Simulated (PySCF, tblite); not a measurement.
# C7H7FO2: geometry, infrared bands and NMR shifts

What infrared bands and NMR shifts should C7H7FO2 (`Cc1cc(C)c(C(=O)F)o1`) show?

The runs use tblite 0.8.0 and PySCF 2.14.0, with density-fitted response routines of our own; the level of theory stands in each step. All values are computed, except where a source is named. Atoms are numbered from 0 throughout.

## 1. The starting structure

17 atoms, charge 0, multiplicity 1; geometry from: force field or distance geometry start.

Bonds of the start (Å): C0–C1 1.49, C1–C2 1.37, C2–C3 1.44, C3–C4 1.49, C3–C5 1.38, C5–C6 1.44, C6–O7 1.22, C6–F8 1.34, C5–O9 1.37, O9–C1 1.35, C0–H10 1.09, C0–H11 1.09, C0–H12 1.08, C2–H13 1.08, C4–H14 1.08, C4–H15 1.10, C4–H16 1.10.

## 2. Optimising the geometry with GFN2-xTB

What the job is given:

```
{"job": {"kind": "relax", "xc": "GFN2-xTB", "basis": "xTB"}, "charge": 0, "multiplicity": 1}
C      2.877400     0.070500     0.191400
C      1.394300    -0.019000     0.082200
C      0.529300    -1.083600     0.020000
C     -0.787300    -0.513100    -0.071200
C     -2.071900    -1.260600    -0.152900
C     -0.618400     0.855900    -0.032400
C     -1.553900     1.946600    -0.080100
O     -2.767200     1.858800    -0.155400
F     -1.038200     3.179700    -0.021700
O      0.714400     1.152400     0.068800
H      3.153100     0.594500     1.107900
H      3.271400     0.620400    -0.660200
H      3.322600    -0.918600     0.217900
H      0.790600    -2.129400     0.015700
H     -1.907700    -2.332300    -0.163800
H     -2.719200    -1.019800     0.703200
H     -2.596200    -0.990300    -1.079400
```

Started as:

```
OMP_NUM_THREADS=1 python probes_run.py task.json out
```

One launch serves the whole session: the jobs run in the order shown.

The log of the run:

```text
step      E/eV     max force
  0    -855.14985    2.617
  1    -855.17841    2.939
  2    -855.22892    0.394
  3    -855.23686    0.332
  4    -855.24881    0.298
  5    -855.25226    0.186
  6    -855.25489    0.089
  7    -855.25580    0.073
  8    -855.25661    0.071
  9    -855.25705    0.063
 10    -855.25740    0.044
 11    -855.25769    0.053
 12    -855.25793    0.048
 13    -855.25813    0.038
 14    -855.25834    0.040
 15    -855.25860    0.048
 16    -855.25890    0.051
 17    -855.25918    0.049
 18    -855.25938    0.031
 19    -855.25952    0.029
 20    -855.25965    0.034
 21    -855.25980    0.031
 22    -855.25993    0.030
 23    -855.26002    0.021
 24    -855.26007    0.017
 25    -855.26012    0.017
 26    -855.26017    0.022
 27    -855.26023    0.021
 28    -855.26026    0.011
 29    -855.26028    0.009
```

Step by step:

```tsv
step	energy from step 0 (eV)	largest force (eV/Å)
0	0.0000	2.6167
1	-0.0286	2.9395
2	-0.0791	0.3942
3	-0.0870	0.3325
4	-0.0990	0.2980
5	-0.1024	0.1863
6	-0.1050	0.0892
7	-0.1060	0.0730
8	-0.1068	0.0713
9	-0.1072	0.0630
10	-0.1075	0.0441
11	-0.1078	0.0532
12	-0.1081	0.0477
13	-0.1083	0.0382
14	-0.1085	0.0399
15	-0.1087	0.0484
16	-0.1091	0.0508
17	-0.1093	0.0493
18	-0.1095	0.0306
19	-0.1097	0.0293
20	-0.1098	0.0337
21	-0.1100	0.0310
22	-0.1101	0.0301
23	-0.1102	0.0206
24	-0.1102	0.0168
25	-0.1103	0.0175
26	-0.1103	0.0222
27	-0.1104	0.0212
28	-0.1104	0.0112
29	-0.1104	0.0094
```

Close pairs (by a distance rule), those that changed most:

```tsv
bond	before (Å)	after (Å)	change (Å)
C6–F8	1.338	1.369	+0.031
C2–C3	1.438	1.409	-0.029
C6–O7	1.219	1.190	-0.029
C1–O9	1.354	1.335	-0.019
C4–H15	1.100	1.089	-0.011
C4–H16	1.098	1.089	-0.010
C3–C5	1.380	1.389	+0.009
C5–O9	1.369	1.360	-0.009
```

The end geometry stands in the next job.

## 3. Infrared spectrum with GFN2-xTB

What the job is given:

```
{"job": {"kind": "ir", "xc": "GFN2-xTB", "basis": "xTB"}, "charge": 0, "multiplicity": 1}
C      2.872032     0.056148     0.192605
C      1.392541     0.014822     0.092208
C      0.525198    -1.047325     0.018584
C     -0.775219    -0.511935    -0.060553
C     -2.059939    -1.243807    -0.156574
C     -0.603886     0.865686    -0.028434
C     -1.598731     1.896328    -0.079477
O     -2.781079     1.786064    -0.159752
F     -1.042680     3.146318    -0.023843
O      0.719403     1.167652     0.064463
H      3.173904     0.577121     1.100048
H      3.292062     0.598188    -0.653371
H      3.270789    -0.953077     0.207222
H      0.790315    -2.084793     0.020509
H     -1.888043    -2.316526    -0.163138
H     -2.703700    -0.984055     0.682136
H     -2.589966    -0.954777    -1.062542
```

The log of the run:

```text
mode    cm-1     km/mol
  1     -60.7      0.66
  2     -19.6      0.41
  3      79.6      0.71
  4     122.7      1.29
  5     132.7      0.01
  6     190.9      1.20
  7     233.3      3.36
  8     328.5      0.14
  9     337.6      1.76
 10     414.6      2.80
 11     519.4      2.44
 12     587.7     20.75
 13     596.5      1.47
 14     611.5      0.03
 15     661.6     12.96
 16     685.7     25.48
 17     792.2     28.30
 18     827.9      8.41
 19     957.0    308.91
 20     990.6     12.69
 21    1001.3      3.16
 22    1008.9      6.37
 23    1021.6     24.03
 24    1030.5      0.24
 25    1130.8      0.52
 26    1160.3      3.04
 27    1276.5    153.22
 28    1301.1    120.61
 29    1392.9      2.13
 30    1399.6     13.18
 31    1427.5    150.95
 32    1449.2      6.62
 33    1451.5      7.50
 34    1454.3     29.49
 35    1468.2     33.86
 36    1522.9     83.35
 37    1575.2    102.24
 38    1802.4    712.83
 39    3012.3      6.36
 40    3016.4      6.97
 41    3026.6      8.52
 42    3033.8      4.28
 43    3054.2     15.37
 44    3070.4      9.12
 45    3186.4      8.25
```

Which atoms move in the most intense modes:

```tsv
cm⁻¹	km/mol	atoms
957	308.9	C6 56 %, F8 18 %
1276	153.2	C1 40 %, C3 15 %, O9 12 %, C5 12 %
1301	120.6	C5 49 %, O9 14 %
1428	150.9	C3 28 %, C2 15 %, C5 13 %, C1 12 %
1468	33.9	H15 28 %, H16 28 %, H14 16 %
1523	83.3	C1 31 %, C3 29 %, C5 14 %
1575	102.2	C1 27 %, C3 26 %, C2 22 %, C5 18 %
1802	712.8	C6 62 %, O7 36 %
```

## 4. Chemical shifts: PBE0/pcSseg-1

The job, as its differences from that of step 3:

```diff
@@ -1,2 +1,2 @@
-{"job": {"kind": "ir", "xc": "GFN2-xTB", "basis": "xTB"}, "charge": 0, "multiplicity": 1}
+{"job": {"kind": "nmr", "xc": "PBE0", "basis": "pcSseg-1"}, "charge": 0, "multiplicity": 1}
 C      2.872032     0.056148     0.192605
```

Method: GIAO PBE0/pcSseg-1 NMR shielding, non-relativistic, gas phase.

The log of the run:

```text
coarse grid: 15200 points
cycle   1  E = -520.3650111283  dE =  1.967e+00  |g| = 9.774e-01  |ddm| = 4.089e+00
cycle   2  E = -519.9122793971  dE =  4.527e-01  |g| = 1.843e+00  |ddm| = 2.262e+00
cycle   3  E = -520.5289432835  dE = -6.167e-01  |g| = 3.000e-01  |ddm| = 1.697e+00
cycle   4  E = -520.5443945403  dE = -1.545e-02  |g| = 9.456e-02  |ddm| = 2.949e-01
cycle   5  E = -520.5456262993  dE = -1.232e-03  |g| = 2.796e-02  |ddm| = 7.179e-02
cycle   6  E = -520.5457790724  dE = -1.528e-04  |g| = 8.888e-03  |ddm| = 2.734e-02
cycle   7  E = -520.5457935935  dE = -1.452e-05  |g| = 3.901e-03  |ddm| = 1.028e-02
cycle   8  E = -520.5457968818  dE = -3.288e-06  |g| = 6.847e-04  |ddm| = 3.338e-03
final grid: 150080 points
cycle   9  E = -520.6311992693  dE = -2.535e-05  |g| = 1.480e-02  |ddm| = 4.524e-02
cycle  10  E = -520.6311112424  dE =  8.803e-05  |g| = 2.635e-02  |ddm| = 2.924e-02
cycle  11  E = -520.6312399158  dE = -1.287e-04  |g| = 2.796e-03  |ddm| = 2.021e-02
cycle  12  E = -520.6312414286  dE = -1.513e-06  |g| = 4.961e-04  |ddm| = 2.226e-03
cycle  13  E = -520.6312414615  dE = -3.293e-08  |g| = 2.073e-04  |ddm| = 5.094e-04
cycle  14  E = -520.6312414681  dE = -6.624e-09  |g| = 8.292e-05  |ddm| = 1.985e-04
cycle  15  E = -520.6312414695  dE = -1.381e-09  |g| = 1.798e-05  |ddm| = 8.004e-05
cycle  16  E = -520.6312414696  dE = -7.731e-11  |g| = 4.324e-06  |ddm| = 2.284e-05
converged SCF energy = -520.6312414696

GIAO shielding tensors (ppm)
atom      isotropic    diamagn.    paramagn.     s11        s22        s33       span
  0 C      170.111     245.844     -75.733    157.807    162.332    190.192     32.385
  1 C       22.059     260.375    -238.316    -59.666     25.030    100.814    160.480
  2 C       66.685     254.468    -187.783     -9.380     72.692    136.742    146.122
  3 C       35.451     266.234    -230.783    -45.122     -2.561    154.036    199.158
  4 C      171.728     244.727     -73.000    160.888    169.958    184.337     23.448
  5 C       46.060     259.301    -213.241    -14.629     57.262     95.546    110.175
  6 C       29.891     247.552    -217.660    -72.173     50.686    111.160    183.332
  7 O      -74.397     403.336    -477.733   -284.709   -192.065    253.583    538.292
  8 F      148.022     475.814    -327.792    -60.495    204.192    300.369    360.865
  9 O       25.223     401.949    -376.726   -121.364    -30.811    227.845    349.209
 10 H       29.167      27.362       1.805     24.726     27.208     35.566     10.840
 11 H       29.167      27.355       1.813     24.736     27.196     35.571     10.835
 12 H       29.404      28.240       1.164     24.560     28.714     34.938     10.377
 13 H       25.344      35.574     -10.230     22.765     25.242     28.024      5.259
 14 H       29.502      29.296       0.206     23.983     28.938     35.586     11.603
 15 H       28.947      28.460       0.487     24.290     27.555     34.996     10.706
 16 H       28.942      28.461       0.482     24.277     27.567     34.983     10.705
```

Wall time 33 s (1 thread of INTEL XEON PLATINUM 8581C at 2.30GHz, shared host); peak memory 0.91 GiB.

Shifts follow as δ = σ(reference) − σ, with reference shieldings (ppm) from runs at the same level and on the same kind of geometry: 1H TMS 31.72, 13C TMS 186.9, 19F CFCl3 170.9, 17O H2O 336.1. The references are single molecules in the gas phase, so shifts against H2O, NH3 or PH3 are not on the usual liquid scales. Atoms listed in one row are averaged.

```tsv
atoms	environment	σ (ppm)	δ (ppm)	δ scaled to CDCl3
C1	substituted aromatic carbon next to the ring oxygen	22.1	164.9	159.0
C6	carbonyl carbon	29.9	157.0	151.4
C3	substituted aromatic carbon	35.5	151.5	145.9
C5	substituted aromatic carbon next to the ring oxygen	46.1	140.9	135.6
C2	aromatic CH	66.7	120.2	115.4
C0	methyl carbon on an aromatic ring	170.1	16.8	14.5
C4	methyl carbon on an aromatic ring	171.7	15.2	12.9
H13	hydrogen on an aromatic CH	25.34	6.37	6.11
H14, H15, H16	hydrogen on a methyl carbon on an aromatic ring	29.13	2.59	2.54
H10, H11, H12	hydrogen on a methyl carbon on an aromatic ring	29.25	2.47	2.43
O7	carbonyl oxygen	-74.4	410.5	–
O9	aromatic ring oxygen	25.2	310.9	–
F8	fluorine bonded to C	148.0	22.9	–
```

The scaled column applies a straight-line fit of computed shieldings to shifts measured in CDCl3, and one for carbons that bear F (root-mean-square error 0.16 ppm for H, 1.9 ppm for C).

Charges from the same density, by scheme (e):

```tsv
atoms	Mulliken	IAO	Hirshfeld	ESP fit
C0	-0.13	-0.44	-0.11	-0.66
C1	0.05	0.22	0.09	0.52
C2	-0.10	-0.24	-0.09	-0.62
C3	-0.31	0.02	0.01	0.35
C4	-0.08	-0.43	-0.11	-0.53
C5	0.08	0.04	0.01	-0.20
C6	0.62	0.58	0.21	0.72
O7	-0.37	-0.41	-0.24	-0.48
F8	-0.29	-0.29	-0.11	-0.25
O9	-0.38	-0.22	-0.06	-0.20
```

Mayer bond orders: C0–C1 1.09, C1–C2 1.48, C2–C3 1.32, C3–C4 1.09, C3–C5 1.41, C5–C6 1.11, C6–O7 1.99, C6–F8 0.94, C5–O9 0.99, O9–C1 1.13.

Ring of atoms C1, C2, C3, C5, O9: NICS(0) -10.4, NICS(1) -9.8, NICS(1)zz -22.5 ppm.

## 5. What came out

| quantity | value |
| --- | --- |
| strongest single infrared mode (GFN2-xTB) | 1802 cm⁻¹, 713 km/mol |
| zero-point energy (GFN2-xTB) | 77.7 kcal/mol |
| 13C shifts against TMS (PBE0/pcSseg-1) | 164.9, 157.0, 151.5, 140.9, 120.2, 16.8, 15.2 ppm |
| 1H shifts against TMS (PBE0/pcSseg-1, means over atoms taken as alike) | 6.37, 2.59, 2.47 ppm |
| 17O shifts against H2O (PBE0/pcSseg-1) | 410.5, 310.9 ppm |
| 19F shifts against CFCl3 (PBE0/pcSseg-1) | 22.9 ppm |

**Reading.** Relaxing lowered the energy by 0.110 eV in 29 steps; the bonded pair that moved most is C6–F8, from 1.338 to 1.369 Å. The lowest mode is imaginary (61i cm⁻¹), so the xTB geometry is not a minimum. The strongest single mode, at 1802 cm⁻¹, moves mainly C6 and O7. GFN2-xTB is a fitted tight-binding method: band positions and strengths are rough. Its intensities can rank the bands wrongly. At PBE0/pcSseg-1: The largest span, 538 ppm, is at O7, where the paramagnetic term is -478 ppm. NICS(1)zz of -22 ppm above the planar ring from C1 marks a diatropic (aromatic) ring current.

Hardware for the timed runs behind this: one thread of Intel Xeon Platinum 8581C. The machines were shared with other jobs.
